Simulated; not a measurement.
# Se3S: from a guess to a relaxed structure, part 3 of 4

Aim: relax a trial structure of Se3S and see where it ends, then test the end with a random kick.

DFT PBE, scalar-relativistic, plane waves, PAW. Earlier steps stand in the parts before.

### Step 4. Coarse relaxation, continued

The end of the coarse run is made exact in the group found at a tolerance of 0.06 Å and reduced to its primitive cell.

Contents of input.yaml:

```yaml
crystal:
  lattice:
    - [3.6384669513, 0.0, 0.0]
    - [0.0, 3.6384669513, 0.0]
    - [0.0, 0.0, 8.1803814589]
  atoms:
    - { symbol: Se, position: [0.0, 0.5, 0.5] }
    - { symbol: Se, position: [0.5, 0.0, 0.5] }
    - { symbol: Se, position: [0.5, 0.5, 0.0] }
    - { symbol: S, position: [0.0, 0.0, 0.0] }
basis:
  ecutwfc: 420
kpoints:
  mp_grid: { grid: [6, 6, 2] }
hamiltonian:
  xc: pbe
scf:
  occupations: { method: gaussian, width: 0.1 }
  lower_state_search: "off"
output:
  forces: true
  stress: true
  eigenvalues: true
relax:
  adjacent_minimum: "off"
  f_tol: 0.04
  max_steps: 70
  cell: { stress_tol: 0.4 }
```

The run is started by

```console
$ dft run input.yaml --threads 1 --pin off --max-ram 2048MiB --backend cpu --events-out ev --progress --plain --runs-dir out
```

Standard output, shortened:

```text
Warning: RAYON_NUM_THREADS=1 ignored (pool sized by the plan → 1); use --threads N
[...]
[... 4 set-up lines as earlier in the session ...]
[...]
Crystal: 4 atoms, lattice volume = 108.296 Å³
[...]
  cell:  # Å, volume = 111.0867 Å³
    - [3.6613354354589007, -1.4701290020515961e-34, 0.0]
    - [-1.4701290020515961e-34, 3.6613354354589007, 0.0]
    - [0.0, 0.0, 8.286730254639679]
  atoms:
    - { symbol: Se, position: [3.308278545204174e-36, 0.5, 0.5] }
    - { symbol: Se, position: [0.5, 2.6727647100921956e-51, 0.5] }
    - { symbol: Se, position: [0.5, 0.5, 0.0] }
    - { symbol: S, position: [6.616557090408345e-36, 3.217223493417518e-86, 0.0] }
```

It took 6.9 s on 1 thread of Intel Xeon 6975P-C (Granite Rapids), shared host; peak memory 0.45 GiB.

Step by step:

```
step  energy from step 1 (eV/cell)  largest force component (eV/Å)  pressure (GPa)  volume (Å³)
   1                        0.0000                          0.0000            0.97       108.30
   2                       -0.0075                          0.0000           -0.03       111.09
   3                       -0.0076                          0.0000           -0.03       111.09
```

Step 1 is the start. Step 3 repeats the geometry before it on a plane-wave basis chosen anew for that cell, so its energy need not be comparable with the rows above.

|  | before | after | change |
| --- | --- | --- | --- |
| a (Å) | 3.638 | 3.661 | +0.6 % |
| b (Å) | 3.638 | 3.661 | +0.6 % |
| c (Å) | 8.180 | 8.287 | +1.3 % |
| volume (Å³/atom) | 27.07 | 27.77 | +2.6 % |
| shortest distance (Å) | 2.573 | 2.589 | +0.6 % |
| space group (0.01 Å) | P4/mmm | P4/mmm | same |

The run keeps the 16 symmetry operations of the start, so it could not have lowered the symmetry.

### Step 5. Relaxation on the finer mesh

The end of the coarse run is made exact in the group found at a tolerance of 0.06 Å and reduced to its primitive cell.

Contents of input.yaml:

```yaml
crystal:
  lattice:
    - [3.6613354355, 0.0, 0.0]
    - [0.0, 3.6613354355, 0.0]
    - [0.0, 0.0, 8.2867302546]
  atoms:
    - { symbol: Se, position: [0.0, 0.5, 0.5] }
    - { symbol: Se, position: [0.5, 0.0, 0.5] }
    - { symbol: Se, position: [0.5, 0.5, 0.0] }
    - { symbol: S, position: [0.0, 0.0, 0.0] }
basis:
  ecutwfc: 420
kpoints:
  mp_grid: { grid: [12, 12, 6] }
hamiltonian:
  xc: pbe
scf:
  occupations: { method: gaussian, width: 0.1 }
output:
  forces: true
  stress: true
  eigenvalues: true
  write_density: true
  write_potential: true
  elf: true
  volumetric_format: npy
relax:
  adjacent_minimum: "off"
  f_tol: 0.01
  max_steps: 80
  cell: { stress_tol: 0.05 }
```

The run is started by

```console
$ dft run input.yaml --threads 1 --pin off --max-ram 2048MiB --backend cpu --events-out ev --progress --plain --runs-dir out
```

Standard output:

```text
Warning: RAYON_NUM_THREADS=1 ignored (pool sized by the plan → 1); use --threads N
[... 9 set-up lines as earlier in the session ...]
Crystal: 4 atoms, lattice volume = 111.087 Å³
Basis set: ecut = 420 eV, 2163 PW (Γ), exchange–correlation on 50×50×120 points (8 copies of the dense FFT grid, shifted against one another)
Bands: 33, of which v1, the nominal top of the filled ones, is band 27 counted from 1 (26 counted from 0)
[... 1 set-up line as earlier in the session ...]
Space group: P4/mmm (ITA 123), of the structure as read, at distance tolerance 4.8e-5 Å
k-points: 112 of 864
[... 8 set-up lines as earlier in the session ...]
SCF iter   1: F=—  HF=-17308.082815 eV  |F-HF|=—  |Δ(HF+E_count)|=         —  Δρ=3.33e-3  dr2=3.10e-2  ethr=1.77e-3  ⟨swp⟩=5.3  Hψ=14522  notcnv=0
preconditioner: auto → LDOS  [metal: Δε(μ)=0.020 eV  Ē_g=9.975 eV  σ=0.100 eV  W_gap=0.11  n_scr=26 (ndim 8)  ℏωp=17.3 eV  f_vac=0.200  D(μ)=2.61/eV (n_scr^D=16)  β→1.0]
SCF iter   2: F=—  HF=-17308.076006 eV  |F-HF|=—  |Δ(HF+E_count)|=   6.81e-3  Δρ=1.80e-3  dr2=3.02e-3  ethr=5.73e-5  ⟨swp⟩=2.0  Hψ=6156  notcnv=0  defer=78
SCF iter   3: F=—  HF=-17308.075603 eV  |F-HF|=—  |Δ(HF+E_count)|=   4.03e-4  Δρ=1.96e-4  dr2=9.94e-5  ethr=5.59e-6  ⟨swp⟩=2.0  Hψ=4879  notcnv=0  defer=78
SCF iter   4: F=—  HF=-17308.075751 eV  |F-HF|=—  |Δ(HF+E_count)|=   1.47e-4  Δρ=5.31e-5  dr2=8.44e-6  ethr=1.84e-7  ⟨swp⟩=2.3  Hψ=6006  notcnv=0  defer=78
SCF iter   5: F=—  HF=-17308.075748 eV  |F-HF|=—  |Δ(HF+E_count)|=   2.72e-6  Δρ=1.61e-5  dr2=3.13e-7  ethr=1.56e-8  ⟨swp⟩=2.0  Hψ=6480  notcnv=0  defer=78
SCF iter   6: F=-17308.075748 eV  HF=-17308.075748 eV  |F-HF|=9.57e-10  |Δ(HF+E_count)|=   6.22e-8  Δρ=4.53e-6  dr2=1.83e-8  ethr=1.85e-10  ⟨swp⟩=10.6  Hψ=26572  notcnv=0
SCF 1 converged in 6 iterations: F = -17308.075748 eV  dr2 = 1.83e-8
  Residual-converged pass: ⟨swp⟩=1.0  Hψ=4144  notcnv=0  max |occ|·‖R‖ = 7.1e-9 eV (tolerance 1.0e-8 eV)  dr2=1.83e-8  dr2_onsite=1.02e-8  max |Δocc| = 4.2e-11
relax step   1: F+E_penalty+E_count = -17308.07574788 eV  Δ(F+E_penalty+E_count) = +0.000e0 eV  max|allowed force component| = 1.886e-30 eV/Å  Δτ_max = 0.0000 Å  P = -0.606 GPa  Ω = 111.087 Å³  (6 SCF iters, dr2 threshold 1.00e-7 eV, accepted)
Crystal: 4 atoms, lattice volume = 110.590 Å³
Basis set: ecut = 420 eV, 2131 PW (Γ), exchange–correlation on 50×50×120 points (8 copies of the dense FFT grid, shifted against one another)
[... 2 set-up lines as earlier in the session ...]
iter 1 solved again at ethr=7.75e-7 eV; its pass at ethr=3.10e-3 eV (dr2=4.19e-4 eV) is discarded
SCF iter   1: F=—  HF=-17308.079867 eV  |F-HF|=—  |Δ(HF+E_count)|=         —  Δρ=5.33e-4  dr2=4.24e-4  ethr=7.75e-7  ⟨swp⟩=2.2  Hψ=18191  notcnv=0
preconditioner: auto → LDOS  [metal: Δε(μ)=0.008 eV  Ē_g=10.058 eV  σ=0.100 eV  W_gap=0.04  n_scr=26 (ndim 8)  ℏωp=17.3 eV  f_vac=0.196  D(μ)=2.97/eV (n_scr^D=16)  β→1.0]
SCF iter   2: F=—  HF=-17308.079751 eV  |F-HF|=—  |Δ(HF+E_count)|=   1.16e-4  Δρ=1.29e-4  dr2=9.97e-6  ethr=7.75e-7  ⟨swp⟩=3.0  Hψ=6859  notcnv=0
SCF iter   3: F=—  HF=-17308.079911 eV  |F-HF|=—  |Δ(HF+E_count)|=   1.60e-4  Δρ=4.71e-5  dr2=5.51e-6  ethr=7.41e-10  ⟨swp⟩=12.1  Hψ=39051  notcnv=0
SCF iter   4: F=-17308.079904 eV  HF=-17308.079904 eV  |F-HF|=2.28e-7  |Δ(HF+E_count)|=   6.95e-6  Δρ=1.40e-5  dr2=1.45e-7  ethr=7.41e-10  ⟨swp⟩=6.2  Hψ=25110  notcnv=0
SCF 2 converged in 4 iterations: F = -17308.079904 eV  dr2 = 1.45e-7
relax step   2: F+E_penalty+E_count = -17308.07990432 eV  Δ(F+E_penalty+E_count) = -4.156e-3 eV  max|allowed force component| = 5.916e-30 eV/Å  Δτ_max = 0.0000 Å  P = +0.192 GPa  Ω = 110.590 Å³  energy of the carried Pulay correction = +2.873e-5 eV  (4 SCF iters, dr2 threshold 4.00e-7 eV, accepted)
Crystal: 4 atoms, lattice volume = 111.271 Å³
Basis set: ecut = 420 eV, 2173 PW (Γ), exchange–correlation on 50×50×120 points (8 copies of the dense FFT grid, shifted against one another)
iter 1 solved again at ethr=1.43e-7 eV; its pass at ethr=3.10e-3 eV (dr2=7.72e-5 eV) is discarded
SCF iter   1: F=—  HF=-17308.080401 eV  |F-HF|=—  |Δ(HF+E_count)|=         —  Δρ=1.99e-4  dr2=1.21e-4  ethr=1.43e-7  ⟨swp⟩=3.0  Hψ=17489  notcnv=0
preconditioner: auto → LDOS  [metal: Δε(μ)=0.005 eV  Ē_g=10.045 eV  σ=0.100 eV  W_gap=0.03  n_scr=26 (ndim 8)  ℏωp=17.2 eV  f_vac=0.202  D(μ)=3.01/eV (n_scr^D=16)  β→1.0]
SCF iter   2: F=—  HF=-17308.080384 eV  |F-HF|=—  |Δ(HF+E_count)|=   1.67e-5  Δρ=7.61e-5  dr2=4.76e-6  ethr=1.43e-7  ⟨swp⟩=2.0  Hψ=5014  notcnv=0
SCF iter   3: F=—  HF=-17308.080535 eV  |F-HF|=—  |Δ(HF+E_count)|=   1.50e-4  Δρ=1.30e-5  dr2=2.93e-7  ethr=8.82e-9  ⟨swp⟩=2.0  Hψ=5038  notcnv=0
SCF iter   4: F=-17308.080535 eV  HF=-17308.080535 eV  |F-HF|=1.75e-9  |Δ(HF+E_count)|=   2.86e-8  Δρ=2.91e-6  dr2=1.40e-8  ethr=1.95e-10  ⟨swp⟩=8.8  Hψ=23505  notcnv=0
SCF 3 converged in 4 iterations: F = -17308.080535 eV  dr2 = 1.40e-8
relax step   3: F+E_penalty+E_count = -17308.08053468 eV  Δ(F+E_penalty+E_count) = -6.304e-4 eV  max|allowed force component| = 1.874e-30 eV/Å  Δτ_max = 0.0000 Å  P = +0.106 GPa  Ω = 111.271 Å³  energy of the carried Pulay correction = -2.889e-7 eV  (4 SCF iters, dr2 threshold 1.05e-7 eV, accepted)
[... 11 lines left out ...]
relax step   4: F+E_penalty+E_count = -17308.08176093 eV  Δ(F+E_penalty+E_count) = -1.226e-3 eV  max|allowed force component| = 7.027e-29 eV/Å  Δτ_max = 0.0000 Å  P = +0.048 GPa  Ω = 113.071 Å³  energy of the carried Pulay correction = -7.421e-5 eV  (5 SCF iters, dr2 threshold 5.50e-8 eV, accepted)
[... 12 lines left out ...]
relax step   5: F+E_penalty+E_count = -17308.08263710 eV  Δ(F+E_penalty+E_count) = -8.762e-4 eV  max|allowed force component| = 1.668e-29 eV/Å  Δτ_max = 0.0000 Å  P = -0.006 GPa  Ω = 115.968 Å³  energy of the carried Pulay correction = -1.899e-4 eV  (6 SCF iters, dr2 threshold 2.15e-8 eV, accepted)
[... 12 lines left out ...]
relax step   6: F+E_penalty+E_count = -17308.08269353 eV  Δ(F+E_penalty+E_count) = -5.644e-5 eV  max|allowed force component| = 1.356e-31 eV/Å  Δτ_max = 0.0000 Å  P = -0.006 GPa  Ω = 116.987 Å³  energy of the carried Pulay correction = -2.296e-4 eV  (7 SCF iters, accepted)
[... 12 lines left out ...]
relax step   7: F+E_penalty+E_count = -17308.08268840 eV  Δ(F+E_penalty+E_count) = +5.133e-6 eV  max|allowed force component| = 2.160e-29 eV/Å  Δτ_max = 0.0000 Å  P = -0.001 GPa  Ω = 117.265 Å³  energy of the carried Pulay correction = -2.403e-4 eV  (7 SCF iters, accepted)
Initial wavefunctions: pseudopotential atomic-orbital guess (no wavefunctions were taken with the density)
iter 1 solved again at ethr=3.89e-8 eV; its pass at ethr=3.10e-3 eV (dr2=2.10e-5 eV) is discarded
SCF iter   1: F=—  HF=-17308.058093 eV  |F-HF|=—  |Δ(HF+E_count)|=         —  Δρ=7.37e-4  dr2=1.54e-5  ethr=3.89e-8  ⟨swp⟩=3.2  Hψ=24160  notcnv=0
preconditioner: auto → LDOS  [metal: Δε(μ)=0.017 eV  Ē_g=10.003 eV  σ=0.100 eV  W_gap=0.09  n_scr=26 (ndim 8)  ℏωp=16.8 eV  f_vac=0.242  D(μ)=3.19/eV (n_scr^D=18)  β→1.0]
SCF iter   2: F=—  HF=-17308.082920 eV  |F-HF|=—  |Δ(HF+E_count)|=   2.48e-2  Δρ=4.10e-5  dr2=2.33e-6  ethr=2.85e-8  ⟨swp⟩=2.9  Hψ=5356  notcnv=0
SCF iter   3: F=—  HF=-17308.082919 eV  |F-HF|=—  |Δ(HF+E_count)|=   7.57e-7  Δρ=1.17e-5  dr2=8.41e-8  ethr=4.31e-9  ⟨swp⟩=2.0  Hψ=5043  notcnv=0
SCF iter   4: F=—  HF=-17308.082921 eV  |F-HF|=—  |Δ(HF+E_count)|=   1.53e-6  Δρ=2.14e-6  dr2=5.75e-9  ethr=1.56e-10  ⟨swp⟩=2.0  Hψ=5044  notcnv=0
SCF iter   5: F=—  HF=-17308.082921 eV  |F-HF|=—  |Δ(HF+E_count)|=   2.02e-8  Δρ=6.27e-7  dr2=5.98e-10  ethr=1.06e-11  ⟨swp⟩=2.0  Hψ=5007  notcnv=0
SCF iter   6: F=-17308.082921 eV  HF=-17308.082921 eV  |F-HF|=7.28e-12  |Δ(HF+E_count)|=   1.95e-9  Δρ=1.17e-7  dr2=1.98e-11  ethr=1.00e-12  ⟨swp⟩=4.2  Hψ=19293  notcnv=0
SCF 8 converged in 6 iterations: F = -17308.082921 eV  dr2 = 1.98e-11
relax step   8: F+E_penalty+E_count = -17308.08292087 eV  Δ(F+E_penalty+E_count) = -2.325e-4 eV  max|allowed force component| = 1.962e-29 eV/Å  Δτ_max = 0.0000 Å  P = -0.001 GPa  Ω = 117.265 Å³  stress off target by 3.14e-3 GPa  SCF on the basis re-selected at this cell (its energy is not comparable with the rows above)  (6 SCF iters)
basis re-selected at this cell: Δ(F+E_penalty+E_count) = -2.325e-4 eV, ΔP = +0.000 GPa vs the last step (what re-selecting the basis moved, of the pressure what is left beyond the Pulay correction that the steps carried, after the strain that the cell walked since its last selection, with what the two solves' SCF thresholds leave and, on support functions, any second-order correction that the steps lacked; it is no measure of the basis error at this ecutwfc). This SCF's stress stands 3.14e-3 GPa from its target on what of the cell is left free (relax.cell.stress_tol is 5.00e-2 GPa) and its largest allowed force component is 1.96e-29 eV/Å (relax.f_tol is 1.00e-2 eV/Å): within both
SCF converged after 6 iterations
Free energy (F): -17308.082921 eV
Harris-Foulkes:  -17308.082921 eV  (|F-HF|=7.28e-12)
Internal energy: -17308.066976 eV  (E = F + TS)
E sigma→0 (E₀):  -17308.074948 eV
Entropy (-TS):   -0.015945 eV (-3.986 meV/atom)
Fermi energy:    4.966809 eV
--- Per-component energies (eV) ---
  E_band       = -1330.472321
  E_kinetic    = 454.178436
  E_local      = -9397.463978  (includes V_loc(G=0)·N_el)
  E_nonlocal   = -1753.122700
  E_hartree    = 4548.365709
  E_xc         = -406.002874
  E_vxc        = -376.911078  (∫ρ·V_xc dr)
  E_paw        = -6336.893483  (= ΣΔE_a)
  E_vpaw       = 646.117193  (= ΣTr[D̂ρ^β])
  E_aug_tail   = -0.001759  (compensation charges beyond the density's cutoff)
  E_ewald      = -4417.126327
  E_smearing   = -0.015945  (= −TS)
  E_closure    = -0.000000  (closes the sum)
  Σ components = -17308.082921   (vs F -17308.082921, Δ=0.00e0)
--- Forces (eV/Å), atoms counted from 1 ---
  atom   1  Se     0.00000000     0.00000000     0.00000000
  atom   2  Se     0.00000000     0.00000000     0.00000000
  atom   3  Se    -0.00000000     0.00000000     0.00000000
  atom   4  S      0.00000000     0.00000000     0.00000000
  max |Σ_I F_I| component: 4.85e-29 eV/Å
--- Stress (GPa, compression-positive) ---
       -0.003139      -0.000000       0.000000
       -0.000000      -0.003139       0.000000
        0.000000       0.000000       0.002595
  P = ⅓ Tr σ = -0.0012 GPa (-0.012 kbar)
--- Band table (eV; the first three rows and the last of 112) ---
  k-point 0: bands = ["-43.4902", "-43.4587", "-43.4201", "-43.3888", "-43.3456", "-43.3423", "-43.2616", "-43.2616", "-43.2444", "-43.2444", "-43.2150", "-43.1774", "-43.1423", "-43.1423", "-43.0778", "-11.1356", "-10.3832", "-4.2352", "-4.0888", "0.3267", "0.3267", "0.4250", "0.7105", "0.7105", "1.4268", "6.1068", "6.3375", "8.6544", "8.6544", "8.6865", "8.8777", "9.1156", "9.1156"]
  k-point 1: bands = ["-43.4902", "-43.4587", "-43.4201", "-43.3888", "-43.3456", "-43.3423", "-43.2616", "-43.2616", "-43.2444", "-43.2444", "-43.2150", "-43.1774", "-43.1423", "-43.1423", "-43.0778", "-11.1353", "-10.3836", "-4.2352", "-4.0888", "0.3270", "0.3270", "0.4711", "0.7101", "0.7101", "1.3585", "6.1047", "6.3368", "8.6544", "8.6544", "8.8792", "8.8946", "9.1155", "9.1155"]
  k-point 2: bands = ["-43.4902", "-43.4587", "-43.4201", "-43.3888", "-43.3456", "-43.3423", "-43.2616", "-43.2616", "-43.2444", "-43.2444", "-43.2150", "-43.1775", "-43.1423", "-43.1423", "-43.0778", "-11.1349", "-10.3843", "-4.2352", "-4.0888", "0.3277", "0.3277", "0.5911", "0.7093", "0.7093", "1.1954", "6.1007", "6.3353", "8.6546", "8.6546", "8.8861", "9.1153", "9.1153", "9.3751"]
  k-point 111: bands = ["-43.4438", "-43.4438", "-43.4377", "-43.4377", "-43.3440", "-43.3430", "-43.2636", "-43.2636", "-43.2429", "-43.2429", "-43.1921", "-43.1921", "-43.1425", "-43.1425", "-43.0772", "-7.8037", "-7.8037", "-7.4231", "-7.2023", "-2.2809", "-2.2793", "-1.6592", "-1.6592", "3.5879", "3.6758", "3.6758", "4.0146", "10.3376", "10.3642", "10.3642", "10.3690", "10.6881", "10.6881"]
--- Relaxed structure (7 steps of the walk, 7 accepted, 1 SCFs on fresh bases) ---
  F+E_penalty+E_count = -17308.08292087 eV   max|allowed force component| = 1.962e-29 eV/Å   (the final SCF, on the basis selected at the relaxed cell)
  cell:  # Å, volume = 117.2655 Å³
    - [3.6465449928278626, -1.4668732580495885e-34, 0.0]
    - [-1.4668732580495885e-34, 3.6465449928278626, 0.0]
    - [0.0, 0.0, 8.81875148094703]
  atoms:
    - { symbol: Se, position: [-1.210998810110391e-35, 0.49999999999999994, 0.5000000000000001] }
    - { symbol: Se, position: [0.49999999999999994, -1.2329058775608862e-36, 0.5000000000000001] }
    - { symbol: Se, position: [0.49999999999999994, 0.49999999999999994, 0.0] }
    - { symbol: S, position: [-1.8789310999732688e-36, 1.643556791574535e-36, 0.0] }
```

Wall time 98 s (1 thread of Intel Xeon 6975P-C (Granite Rapids), shared host); peak memory 0.65 GiB.

The steps of the relaxation:

| step | E - E(step 1) (eV/cell) | largest force component (eV/Å) | pressure (GPa) | volume (Å³) |
| --- | --- | --- | --- | --- |
| 1 | 0.0000 | 0.0000 | -0.61 | 111.09 |
| 2 | -0.0042 | 0.0000 | 0.19 | 110.59 |
| 3 | -0.0048 | 0.0000 | 0.11 | 111.27 |
| 4 | -0.0060 | 0.0000 | 0.05 | 113.07 |
| 5 | -0.0069 | 0.0000 | -0.01 | 115.97 |
| 6 | -0.0069 | 0.0000 | -0.01 | 116.99 |
| 7 | -0.0069 | 0.0000 | 0.00 | 117.27 |
| 8 | -0.0072 | 0.0000 | 0.00 | 117.27 |

Step 1 is the start. Step 8 repeats the geometry before it on a plane-wave basis chosen anew for that cell, so its energy need not be comparable with the rows above.

|  | before | after | change |
| --- | --- | --- | --- |
| a (Å) | 3.661 | 3.647 | -0.4 % |
| b (Å) | 3.661 | 3.647 | -0.4 % |
| c (Å) | 8.287 | 8.819 | +6.4 % |
| volume (Å³/atom) | 27.77 | 29.32 | +5.6 % |
| shortest distance (Å) | 2.589 | 2.578 | -0.4 % |
| space group (0.01 Å) | P4/mmm | P4/mmm | same |

The run keeps the 16 symmetry operations of the start, so it could not have lowered the symmetry.

Density in a lattice plane of the grid's cell (edges 3.65 and 8.82 Å, at 0.000 of the third edge), which holds Se and S.

Values in e/Å³, 12 rows by 6 columns:
```
 1.01  0.56  0.13  0.06  0.13  0.56
 0.10  0.07  0.03  0.02  0.03  0.07
 0.01  0.01  0.01  0.01  0.01  0.01
 0.02  0.03  0.07  0.11  0.07  0.03
 0.06  0.15  0.61  1.53  0.61  0.15
 0.09  0.28  3.32 38.09  3.32  0.28
 0.06  0.15  0.61  1.53  0.61  0.15
 0.02  0.03  0.07  0.11  0.07  0.03
 0.01  0.01  0.01  0.01  0.01  0.01
 0.10  0.07  0.03  0.02  0.03  0.07
 1.01  0.56  0.13  0.06  0.13  0.56
 0.01  1.00  0.25  0.09  0.25  1.00
```
Columns run along the first of these edges and rows up along the second, over one cell in 6 and 12 even steps from the bottom left corner. Atoms in the plane (fractional): Se at (0.50, 0.50), S at (1.00, 0.00).

ELF in the same plane.

Ten even steps from '0' (0.01) to '9' (0.93):
```
7885101588
9984000489
8851000158
3200000002
0000000000
0001444100
0026898620
0048999840
0158767851
0157414751
0158767851
0048999840
0026898620
0001444100
0000000000
3200000002
8851000158
9984000489
7885101588
0285101582
```
Columns run along the first of these edges and rows up along the second, over one cell in 10 and 20 even steps from the bottom left corner. Atoms in the plane (fractional): Se at (0.50, 0.50), S at (1.00, 0.00).

Both are smooth fields of the valence electrons: close to the nuclei they are not physical.

Outside the cores ELF peaks at 0.93 beside S, off the lines to its neighbours, 1.0 Å from S; 0.89 beside Se, off the lines to its neighbours, 1.0 Å from Se.

### Step 6. Changed: mp_grid.grid [15, 15, 8], lower_state_search standard

Contents of input.yaml:

```yaml
crystal:
  lattice:
    - [3.6465449928, 0.0, 0.0]
    - [0.0, 3.6465449928, 0.0]
    - [0.0, 0.0, 8.8187514809]
  atoms:
    - { symbol: Se, position: [0.0, 0.5, 0.5] }
    - { symbol: Se, position: [0.5, 0.0, 0.5] }
    - { symbol: Se, position: [0.5, 0.5, 0.0] }
    - { symbol: S, position: [0.0, 0.0, 0.0] }
basis:
  ecutwfc: 420
kpoints:
  mp_grid: { grid: [15, 15, 8] }
hamiltonian:
  xc: pbe
scf:
  occupations: { method: gaussian, width: 0.1 }
  lower_state_search: standard
output:
  forces: true
  eigenvalues: true
  stress: true
```

The run is started by

```console
$ dft run input.yaml --threads 1 --pin off --max-ram 2048MiB --backend cpu --events-out ev --progress --plain --runs-dir out
```

Standard output, shortened:

```text
Warning: RAYON_NUM_THREADS=1 ignored (pool sized by the plan → 1); use --threads N
[...]
[... 4 set-up lines as earlier in the session ...]
[...]
Crystal: 4 atoms, lattice volume = 117.265 Å³
[...]
--- Forces (eV/Å), atoms counted from 1 ---
  atom   1  Se     0.00000000     0.00000000     0.00000000
  atom   2  Se    -0.00000000     0.00000000     0.00000000
  atom   3  Se    -0.00000000     0.00000000     0.00000000
  atom   4  S     -0.00000000     0.00000000     0.00000000
[...]
--- Stress (GPa, compression-positive) ---
       -0.021155       0.000000       0.000000
        0.000000      -0.021155       0.000000
        0.000000       0.000000      -0.016300
  P = ⅓ Tr σ = -0.0195 GPa (-0.195 kbar)
--- Band table (eV; the first three rows and the last of 180) ---
[...]
```

Run time: 15 s. Hardware: 1 thread of Intel Xeon 6975P-C (Granite Rapids), shared host; peak memory 0.75 GiB.

| run | ending | energy change | pressure (GPa) | gap (eV) | force (eV/Å) | cycles | time |
| --- | --- | --- | --- | --- | --- | --- | --- |
| step 5 | converged | 0 | 0.0 | 0.00 | 0.00 | - | 98 s |
| variant | converged | -6.2 meV/atom | 0.0 | 0.00 | 0.00 | 6 | 15 s |

Changing the k-point mesh and search for lower states moves the energy by -6.2 meV/atom.

### Step 7. Reference for the kick test

Contents of input.yaml:

```yaml
crystal:
  lattice:
    - [0.0, -3.6465449928, 0.0]
    - [-7.2930899857, 0.0, 0.0]
    - [0.0, 0.0, -8.8187514809]
  atoms:
    - { symbol: Se, position: [0.5, 0.5, 0.5] }
    - { symbol: Se, position: [0.5, 0.0, 0.5] }
    - { symbol: Se, position: [0.0, 0.75, 0.5] }
    - { symbol: Se, position: [0.0, 0.25, 0.5] }
    - { symbol: Se, position: [0.5, 0.75, 0.0] }
    - { symbol: Se, position: [0.5, 0.25, 0.0] }
    - { symbol: S, position: [1.0, 0.5, 0.0] }
    - { symbol: S, position: [1.0, 0.0, 0.0] }
basis:
  ecutwfc: 420
kpoints:
  mp_grid: { grid: [6, 4, 2] }
hamiltonian:
  xc: pbe
scf:
  occupations: { method: gaussian, width: 0.1 }
output:
  forces: true
  stress: true
  eigenvalues: true
```

The run is started by

```console
$ dft run input.yaml --threads 1 --pin off --max-ram 2048MiB --backend cpu --events-out ev --progress --plain --runs-dir out
```

Standard output, shortened:

```text
Warning: RAYON_NUM_THREADS=1 ignored (pool sized by the plan → 1); use --threads N
[...]
[... 4 set-up lines as earlier in the session ...]
[...]
Crystal: 8 atoms, lattice volume = 234.531 Å³
[...]
  atom   5  Se     0.00000000     0.00000000     0.00000000
  atom   6  Se     0.00000000     0.00000000     0.00000000
  atom   7  S      0.00000000     0.00000000    -0.00000000
  atom   8  S      0.00000000    -0.00000000    -0.00000000
[...]
--- Stress (GPa, compression-positive) ---
       -0.238079      -0.000000       0.000000
       -0.000000      -0.266766      -0.000000
        0.000000      -0.000000       0.080158
  P = ⅓ Tr σ = -0.1416 GPa (-1.416 kbar)
--- Band table (eV; the first three rows and the last of 24) ---
[...]
```

It took 10 s on 1 thread of Intel Xeon 6975P-C (Granite Rapids), shared host; peak memory 0.63 GiB.

The cell holds 8 atoms, 2 times the relaxed one.

[end of part 3 of 4]
